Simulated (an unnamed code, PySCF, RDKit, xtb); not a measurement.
# Solving AlSiNH5Cl, step by step, part 2 of 3

Given the formula AlSiNH5Cl and nothing else, which arrangement of the atoms is the most stable in the gas at 298.15 K, and what are its properties?

xtb, the unnamed code and PySCF; isolated molecules.

## (7) The relaxed candidates

```csv
label,spin,r2SCAN-D4/def2-SVP (kcal/mol),"PBE0-D3(BJ)/def2-SVP, relaxed (kcal/mol)",time,note
c810b,singlet,0.0,0.0,24 s,
c810a,singlet,0.8,0.5,32 s,
c399b,singlet,18.3,14.9,36 s,same minimum as c399c
c399c,singlet,17.0,14.9,33 s,
c800c,singlet,18.9,15.3,36 s,
```

c810b: Bond lengths: Al1–Cl2 2.106 Å, Al1–N3 1.779 Å, N3–Si4 1.744 Å, Si4–H5 1.497 Å, Si4–H6 1.494 Å, Si4–H7 1.497 Å, N3–H8 1.019 Å, Al1–H9 1.571 Å. Some angles: Cl2–Al1–N3 116.9°, Al1–N3–Si4 128.9°, Cl2–Al1–H9 120.9°, N3–Al1–H9 122.3°, Al1–N3–H8 116.4°, Si4–N3–H8 114.7°, N3–Si4–H5 112.2°, N3–Si4–H6 107.0°, N3–Si4–H7 112.2°, H5–Si4–H6 109.0°.

c810a: Bond lengths: Al1–Cl2 2.103 Å, Al1–N3 1.779 Å, N3–Si4 1.747 Å, Si4–H5 1.497 Å, Si4–H6 1.497 Å, Si4–H7 1.490 Å, N3–H8 1.020 Å, Al1–H9 1.574 Å. Some angles: Cl2–Al1–N3 118.6°, Al1–N3–Si4 131.8°, Cl2–Al1–H9 120.4°, N3–Al1–H9 120.9°, Al1–N3–H8 114.6°, Si4–N3–H8 113.6°, N3–Si4–H5 111.6°, N3–Si4–H6 111.6°, N3–Si4–H7 107.8°, H5–Si4–H6 107.2°.

c399b: Bond lengths: Al1–N3 1.798 Å, Cl2–Si4 2.080 Å, N3–Si4 1.725 Å, Al1–H5 1.585 Å, Al1–H6 1.583 Å, N3–H7 1.019 Å, Si4–H8 1.489 Å, Si4–H9 1.486 Å. Some angles: Al1–N3–Si4 128.9°, Cl2–Si4–N3 112.0°, Al1–N3–H7 116.7°, Si4–N3–H7 114.2°, N3–Al1–H5 117.3°, N3–Al1–H6 117.4°, Cl2–Si4–H8 105.7°, Cl2–Si4–H9 107.5°, N3–Si4–H8 111.5°, N3–Si4–H9 108.2°.

c399c: Bond lengths: Al1–N3 1.798 Å, Cl2–Si4 2.080 Å, N3–Si4 1.725 Å, Al1–H5 1.585 Å, Al1–H6 1.583 Å, N3–H7 1.019 Å, Si4–H8 1.486 Å, Si4–H9 1.489 Å. Some angles: Al1–N3–Si4 128.9°, Cl2–Si4–N3 112.0°, Al1–N3–H7 116.7°, Si4–N3–H7 114.1°, N3–Al1–H5 117.3°, N3–Al1–H6 117.4°, Cl2–Si4–H8 107.5°, Cl2–Si4–H9 105.7°, N3–Si4–H8 108.2°, N3–Si4–H9 111.5°.

## (8) Harmonic analysis of the finalists

The lowest few in one piece go on as finalists (c800c drops out). Harmonic vibrations at PBE0-D3(BJ)/def2-SVP test each finalist and give the zero-point energy and the thermal terms. The first, c810b:

Contents of input.yaml:

```yaml
crystal:
  periodic: [false, false, false]
  atoms:
    - {symbol: Al, position_ang: [3.823526, -0.304035, -1.325790]}
    - {symbol: Cl, position_ang: [5.554201, -1.215097, -2.105842]}
    - {symbol: "N", position_ang: [2.517507, -1.386576, -0.790142]}
    - {symbol: Si, position_ang: [0.967691, -0.975987, -0.104083]}
    - {symbol: H, position_ang: [0.791015, -1.539088, 1.271443]}
    - {symbol: H, position_ang: [0.901954, 0.514366, -0.031474]}
    - {symbol: H, position_ang: [-0.170261, -1.473880, -0.939256]}
    - {symbol: H, position_ang: [2.686423, -2.386323, -0.893036]}
    - {symbol: H, position_ang: [3.708867, 1.260209, -1.229759]}
basis:
  gaussian: {orbitals: def2-SVP}
hamiltonian: {xc: {name: PBE0}, dispersion: d3bj}
scf: {lower_state_search: "off"}
phonons: {}
```

The run is started by

```bash
$ dft run input.yaml --threads 1 --pin off --max-ram 2610MiB --events-out events.jsonl --progress --plain --runs-dir runs
```

Output (excerpt; [...] marks lines left out):

```text
Warning: RAYON_NUM_THREADS=1 ignored (pool sized by the plan → 1); use --threads N
Functional definition: PBE0
  name "PBE0"
[...]
950 factors; integrals over basis functions are off by at most 5.6e-4 eV
[...]
mean field -28549.85121440 eV, -1049.1876803452 hartree, gradient 6.1e-6 eV, S^2 0.000000; 0 other end points of the search recorded, 0 dependent functions left out
[...]
Atom 7 at     2.686423    -2.386323    -0.893036 Å, force    -0.000577    -0.000130     0.000034 eV/Å
Atom 8 at     3.708867     1.260209    -1.229759 Å, force     0.000926    -0.000287    -0.000046 eV/Å
Dipole moment:    -0.192832    -0.091549     0.081442 e Å
Vibrations: 71.50 110.88 115.57 204.71 467.37 516.84 517.53 605.85 670.52 724.59 777.14 928.02 932.53 954.08 990.69 1135.69 2008.51 2213.29 2222.14 2241.51 3597.51 cm⁻¹, zero-point energy 1.364226 eV
Checks for a lower state left out: stability, starts, cluster_reference, orbital_swaps, neighbouring_geometries, increment
```

Wall time 1.9 min (1 thread of Arm Neoverse V2, shared host).

## (9) Thermal terms of the finalists

At 298.15 K and 1 atm, ideal gas, rigid rotor and harmonic oscillator:

```csv
label,SMILES,spin,point group,lowest mode (cm⁻¹),zero-point (kcal/mol),G − E (kcal/mol)
c810b,[SiH3][NH][AlH][Cl],singlet,Cs,71,31.5,11.5
c810a,[SiH3][NH][AlH][Cl],singlet,Cs,68,31.5,11.4
c399c,[AlH2][NH][SiH2]Cl,singlet,C1,49,30.9,10.7
```

Chiral structures get −RT ln 2 for their mirror image.

## (10) Energies at the top level

Each finalist gets a single point at CCSD(T)/def2-SVP + MP2/def2-TZVPP - MP2/def2-SVP.

c810b, CCSD(T)/def2-SVP:

Contents of input.yaml:

```yaml
crystal:
  periodic: [false, false, false]
  atoms:
    - symbol: Al
      position_ang: [3.823526, -0.304035, -1.325790]
    - symbol: Cl
      position_ang: [5.554201, -1.215097, -2.105842]
    - symbol: N
      position_ang: [2.517507, -1.386576, -0.790142]
    - symbol: Si
      position_ang: [0.967691, -0.975987, -0.104083]
    - symbol: H
      position_ang: [0.791015, -1.539088, 1.271443]
    - symbol: H
      position_ang: [0.901954, 0.514366, -0.031474]
    - symbol: H
      position_ang: [-0.170261, -1.473880, -0.939256]
    - symbol: H
      position_ang: [2.686423, -2.386323, -0.893036]
    - symbol: H
      position_ang: [3.708867, 1.260209, -1.229759]
basis:
  gaussian: {orbitals: def2-SVP}
correlation: {method: ccsd_t, frozen_orbitals: {Cl: 5, "N": 1, Al: 5, H: 0, Si: 5}}
```

The run is started by

```bash
$ dft run input.yaml --threads 1 --pin off --max-ram 2610MiB --events-out events.jsonl --progress --plain --runs-dir runs
```

Output (excerpt; [...] marks lines left out):

```text
Warning: RAYON_NUM_THREADS=1 ignored (pool sized by the plan → 1); use --threads N
Functional definition: HF
  name "HF"
[...]
882 factors; integrals over basis functions are off by at most 1.2e-3 eV
[...]
mean field -28503.66724983 eV, -1047.4904509516 hartree, gradient 2.1e-6 eV, S^2 0.000000; 0 other end points of the search recorded, 0 dependent functions left out
16 core orbitals not correlated: weight in the atoms' cores, before any rotation towards them, 1.000 or more for the frozen orbitals, at most 0.000 for the correlated occupied ones
reference -28503.66724983 eV, -1047.4904509516 hartree; 12, 12 occupied and 65, 65 virtual orbitals, 882 factors
second order -12.59764974 eV of doubles, -0.00000000 eV of singles
cycle   1  -13.50199382 eV  change   -9.0e-1 eV  update   8.5e-2
[...]
cycle   9  -13.95751483 eV  change   -3.4e-6 eV  update   1.4e-5
perturbative correction -0.32666391 eV, -0.0120046772 hartree
Total energy: -28517.95142856 eV, -1048.0153848380 hartree
```

Run time: 5.1 s. Hardware: 1 thread of Arm Neoverse V2, shared host.

## (11) c810b at MP2/def2-TZVPP

Contents of input.yaml:

```yaml
crystal:
  periodic: [false, false, false]
  atoms:
    - {symbol: Al, position_ang: [3.823526, -0.304035, -1.325790]}
    - {symbol: Cl, position_ang: [5.554201, -1.215097, -2.105842]}
    - {symbol: N, position_ang: [2.517507, -1.386576, -0.790142]}
    - {symbol: Si, position_ang: [0.967691, -0.975987, -0.104083]}
    - {symbol: H, position_ang: [0.791015, -1.539088, 1.271443]}
    - {symbol: H, position_ang: [0.901954, 0.514366, -0.031474]}
    - {symbol: H, position_ang: [-0.170261, -1.473880, -0.939256]}
    - {symbol: H, position_ang: [2.686423, -2.386323, -0.893036]}
    - {symbol: H, position_ang: [3.708867, 1.260209, -1.229759]}
basis:
  gaussian:
    orbitals: def2-TZVPP
correlation:
  method: mp2
  frozen_orbitals: {Cl: 5, "N": 1, Al: 5, H: 0, Si: 5}
```

The run is started by

```bash
$ dft run input.yaml --threads 1 --pin off --max-ram 2610MiB --events-out events.jsonl --progress --plain --runs-dir runs
```

Output (excerpt; [...] marks lines left out):

```text
Warning: RAYON_NUM_THREADS=1 ignored (pool sized by the plan → 1); use --threads N
Functional definition: HF
  name "HF"
[...]
1312 factors; integrals over basis functions are off by at most 1.6e-3 eV
[...]
mean field -28514.98464594 eV, -1047.9063575873 hartree, gradient 4.0e-6 eV, S^2 0.000000; 0 other end points of the search recorded, 0 dependent functions left out
16 core orbitals not correlated: weight in the atoms' cores, before any rotation towards them, 1.000 or more for the frozen orbitals, at most 0.000 for the correlated occupied ones
reference -28514.98464594 eV, -1047.9063575873 hartree; 12, 12 occupied and 199, 199 virtual orbitals, 1312 factors
second order -16.40920893 eV of doubles, -0.00000000 eV of singles
Total energy: -28531.39385487 eV, -1048.5093848931 hartree
```

It took 6.6 s on 1 thread of Arm Neoverse V2, shared host.

## (12) c810a at CCSD(T)/def2-SVP

Contents of input.yaml:

```yaml
basis:
  gaussian:
    orbitals: def2-SVP
crystal:
  periodic: [false, false, false]
  atoms:
    - {symbol: Al, position_ang: [-0.727387, 0.111192, 0.988160]}
    - {symbol: Cl, position_ang: [0.286546, 1.264734, 2.424128]}
    - {symbol: N, position_ang: [0.188257, -1.110096, 0.074270]}
    - {symbol: Si, position_ang: [1.869173, -1.584801, 0.124318]}
    - {symbol: H, position_ang: [2.538913, -1.383787, -1.199799]}
    - {symbol: H, position_ang: [2.023363, -3.030410, 0.483028]}
    - {symbol: H, position_ang: [2.548361, -0.747031, 1.152564]}
    - {symbol: H, position_ang: [-0.363616, -1.632863, -0.605233]}
    - {symbol: H, position_ang: [-2.264676, 0.328893, 0.731917]}
correlation:
  method: ccsd_t
  frozen_orbitals: {Cl: 5, "N": 1, Al: 5, H: 0, Si: 5}
```

The run is started by

```bash
$ dft run input.yaml --threads 1 --pin off --max-ram 2610MiB --events-out events.jsonl --progress --plain --runs-dir runs
```

Output (excerpt; [...] marks lines left out):

```text
Warning: RAYON_NUM_THREADS=1 ignored (pool sized by the plan → 1); use --threads N
Functional definition: HF
  name "HF"
[...]
884 factors; integrals over basis functions are off by at most 1.2e-3 eV
[...]
mean field -28503.63740539 eV, -1047.4893541887 hartree, gradient 2.2e-6 eV, S^2 0.000000; 0 other end points of the search recorded, 0 dependent functions left out
16 core orbitals not correlated: weight in the atoms' cores, before any rotation towards them, 1.000 or more for the frozen orbitals, at most 0.000 for the correlated occupied ones
reference -28503.63740539 eV, -1047.4893541887 hartree; 12, 12 occupied and 65, 65 virtual orbitals, 884 factors
second order -12.60540678 eV of doubles, -0.00000000 eV of singles
cycle   1  -13.50928668 eV  change   -9.0e-1 eV  update   8.5e-2
[...]
cycle   9  -13.96501734 eV  change   -3.1e-6 eV  update   1.4e-5
perturbative correction -0.32749644 eV, -0.0120352723 hartree
Total energy: -28517.92991917 eV, -1048.0145943824 hartree
```

Run time: 5.1 s. Hardware: 1 thread of Arm Neoverse V2, shared host.

## (13) Free energies and the winner

Energies in kcal/mol from c810b; G adds the thermal terms to the CCSD(T)/def2-SVP + MP2/def2-TZVPP - MP2/def2-SVP energy. The columns left of the relaxed level are at the tight-binding geometries.

```csv
label,SMILES,spin,GFN2-xTB,HF/STO-3G,r2SCAN-D4/def2-SVP,PBE0-D3(BJ)/def2-SVP,HF/def2-SVP,MP2/def2-SVP,CCSD(T)/def2-SVP + MP2/def2-TZVPP - MP2/def2-SVP,G,share at equilibrium,T1
c810b,[SiH3][NH][AlH][Cl],singlet,0.0,0.0,0.0,0.0,0.0,0.0,0.0,0.0,63.1 %,0.012
c810a,[SiH3][NH][AlH][Cl],singlet,0.0,1.5,0.8,0.5,0.7,0.5,0.4,0.3,36.9 %,0.012
c399c,[AlH2][NH][SiH2]Cl,singlet,17.5,27.3,17.0,14.9,16.5,16.1,14.2,13.4,< 0.1 %,0.012
```

Lowest found: c810b, `[SiH3][NH][AlH][Cl]`, a singlet of point group Cs. Bond lengths: Al1–Cl2 2.106 Å, Al1–N3 1.779 Å, N3–Si4 1.744 Å, Si4–H5 1.497 Å, Si4–H6 1.494 Å, Si4–H7 1.497 Å, N3–H8 1.019 Å, Al1–H9 1.571 Å. Some angles: Cl2–Al1–N3 116.9°, Al1–N3–Si4 128.9°, Cl2–Al1–H9 120.9°, N3–Al1–H9 122.3°, Al1–N3–H8 116.4°, Si4–N3–H8 114.7°, N3–Si4–H5 112.2°, N3–Si4–H6 107.0°, N3–Si4–H7 112.2°, H5–Si4–H6 109.0°.

```xyz
9

Al    3.8235   -0.3040   -1.3258
Cl    5.5542   -1.2151   -2.1058
N     2.5175   -1.3866   -0.7901
Si    0.9677   -0.9760   -0.1041
H     0.7910   -1.5391    1.2714
H     0.9020    0.5144   -0.0315
H    -0.1703   -1.4739   -0.9393
H     2.6864   -2.3863   -0.8930
H     3.7089    1.2602   -1.2298
```

## (14) Density, orbitals and dipole (PBE0/def2-TZVPD)

Contents of input.yaml:

```yaml
crystal:
  periodic: [false, false, false]
  atoms:
    - {symbol: Al, position_ang: [3.823526, -0.304035, -1.325790]}
    - {symbol: Cl, position_ang: [5.554201, -1.215097, -2.105842]}
    - {symbol: "N", position_ang: [2.517507, -1.386576, -0.790142]}
    - {symbol: Si, position_ang: [0.967691, -0.975987, -0.104083]}
    - {symbol: H, position_ang: [0.791015, -1.539088, 1.271443]}
    - {symbol: H, position_ang: [0.901954, 0.514366, -0.031474]}
    - {symbol: H, position_ang: [-0.170261, -1.473880, -0.939256]}
    - {symbol: H, position_ang: [2.686423, -2.386323, -0.893036]}
    - {symbol: H, position_ang: [3.708867, 1.260209, -1.229759]}
basis:
  gaussian: {orbitals: def2-TZVPD}
output: {forces: true, orbitals: {seedname: orbitals}}
hamiltonian: {xc: pbe0}
```

The run is started by

```bash
$ dft run input.yaml --threads 1 --pin off --max-ram 2610MiB --events-out events.jsonl --progress --plain --runs-dir runs
```

Output (excerpt; [...] marks lines left out):

```text
Warning: RAYON_NUM_THREADS=1 ignored (pool sized by the plan → 1); use --threads N
Functional definition: PBE0
  name "PBE0"
[...]
1332 factors; their error is unknown
[...]
mean field -28561.15639273 eV, -1049.6031379859 hartree, gradient 4.3e-5 eV, S^2 0.000000; 0 other end points of the search recorded, 0 dependent functions left out
[...]
reference -28561.15643932 eV, -1049.6031396978 hartree; 28, 28 occupied and 186, 186 virtual orbitals, 1332 factors
[...]
Atom 4 at     0.791015    -1.539088     1.271443 Å, force     0.037476     0.046773    -0.135770 eV/Å
Atom 5 at     0.901954     0.514366    -0.031474 Å, force     0.020752    -0.137755    -0.013198 eV/Å
Atom 6 at    -0.170261    -1.473880    -0.939256 Å, force     0.125713     0.040868     0.067302 eV/Å
Atom 7 at     2.686423    -2.386323    -0.893036 Å, force    -0.038960     0.272945     0.024794 eV/Å
Atom 8 at     3.708867     1.260209    -1.229759 Å, force     0.004480    -0.047702    -0.003000 eV/Å
Dipole moment:    -0.192884    -0.061338     0.082335 e Å
```

Wall time 12 s (1 thread of Arm Neoverse V2, shared host); peak memory 0.56 GiB.

## (15) Frequencies after a tight-binding relaxation (GFN2-xTB)

Contents of start.xyz:

```xyz
9
c810b
Al     3.823526    -0.304035    -1.325790
Cl     5.554201    -1.215097    -2.105842
N      2.517507    -1.386576    -0.790142
Si     0.967691    -0.975987    -0.104083
H      0.791015    -1.539088     1.271443
H      0.901954     0.514366    -0.031474
H     -0.170261    -1.473880    -0.939256
H      2.686423    -2.386323    -0.893036
H      3.708867     1.260209    -1.229759
```

The run is started by

```bash
$ xtb start.xyz --gfn 2 --ohess tight
```

Output (excerpt; [...] marks lines left out):

```text
[...]
         ::                     SUMMARY                     ::
         :::::::::::::::::::::::::::::::::::::::::::::::::::::
         :: total energy             -12.944116946777 Eh    ::
         :: gradient norm              0.000253924784 Eh/a0 ::
         :: HOMO-LUMO gap              4.230465422274 eV    ::
         ::.................................................::
         :: SCC energy               -13.036253666524 Eh    ::
         :: -> isotropic ES            0.055670105116 Eh    ::
         :: -> anisotropic ES          0.006666054367 Eh    ::
         :: -> anisotropic XC         -0.002127471638 Eh    ::
         :: -> dispersion             -0.005667996503 Eh    ::
         :: repulsion energy           0.092136719746 Eh    ::
         :: add. restraining           0.000000000000 Eh    ::
         :: total charge               0.000000000000 e     ::
         :::::::::::::::::::::::::::::::::::::::::::::::::::::
[...]
          | TOTAL ENERGY              -12.944116946798 Eh   |
          | TOTAL ENTHALPY            -12.889096092424 Eh   |
          | TOTAL FREE ENERGY         -12.930115250819 Eh   |
          | GRADIENT NORM               0.000253629808 Eh/α |
[...]
```

## (16) Electronic excitations (TD-CAM-B3LYP/def2-SVPD)

An in-house driver calls PySCF's response routines at TD-CAM-B3LYP/def2-SVPD; it has no typed input.

Output:

```text
coarse grid: 9040 points
cycle   1  E = -1049.4754195893  dE = -2.392e-02  |g| = 4.928e-01  |ddm| = 3.463e+00
cycle   2  E = -1049.4616236490  dE =  1.380e-02  |g| = 5.773e-01  |ddm| = 1.307e+00
cycle   3  E = -1049.5358211463  dE = -7.420e-02  |g| = 6.503e-02  |ddm| = 5.807e-01
cycle   4  E = -1049.5368588882  dE = -1.038e-03  |g| = 2.319e-02  |ddm| = 1.230e-01
cycle   5  E = -1049.5370101553  dE = -1.513e-04  |g| = 2.915e-03  |ddm| = 3.865e-02
cycle   6  E = -1049.5370133947  dE = -3.239e-06  |g| = 6.744e-04  |ddm| = 6.774e-03
final grid: 73416 points
cycle   7  E = -1049.6580930879  dE = -5.614e-06  |g| = 1.716e-03  |ddm| = 1.615e-02
cycle   8  E = -1049.6580927694  dE =  3.185e-07  |g| = 2.131e-03  |ddm| = 3.878e-03
cycle   9  E = -1049.6580937592  dE = -9.898e-07  |g| = 1.543e-04  |ddm| = 1.860e-03
cycle  10  E = -1049.6580937650  dE = -5.780e-09  |g| = 4.455e-05  |ddm| = 2.956e-04
cycle  11  E = -1049.6580937656  dE = -6.312e-10  |g| = 8.765e-06  |ddm| = 9.103e-05
converged SCF energy = -1049.6580937656

Static polarisability (au): isotropic 74.361, principal 62.636 69.550 90.897

Singlet excitations
state   eV       nm        f      main configurations
  1   6.3892    194.1   0.01333   H->L+1 0.84
  2   6.5227    190.1   0.11314   H->L 0.95
  3   6.9890    177.4   0.01303   H-1->L 0.95
  4   7.3363    169.0   0.00234   H->L+2 0.75
  5   7.6851    161.3   0.09774   H-1->L+1 0.74, H-1->L+2 0.14
  6   7.7881    159.2   0.01242   H-4->L 0.78
  7   7.8279    158.4   0.01638   H->L+3 0.54, H->L+4 0.13, H->L+2 0.10
  8   7.8975    157.0   0.01848   H-2->L 0.89

Triplet excitations (Tamm-Dancoff, eV): 5.7130 6.0146 6.4878
```

The roots found:

```csv
excited state,energy (eV),strength
1,6.389,0.0133
2,6.523,0.1131
3,6.989,0.0130
4,7.336,0.0023
5,7.685,0.0977
6,7.788,0.0124
7,7.828,0.0164
8,7.897,0.0185
```

(Continued in part 3 of 3.)
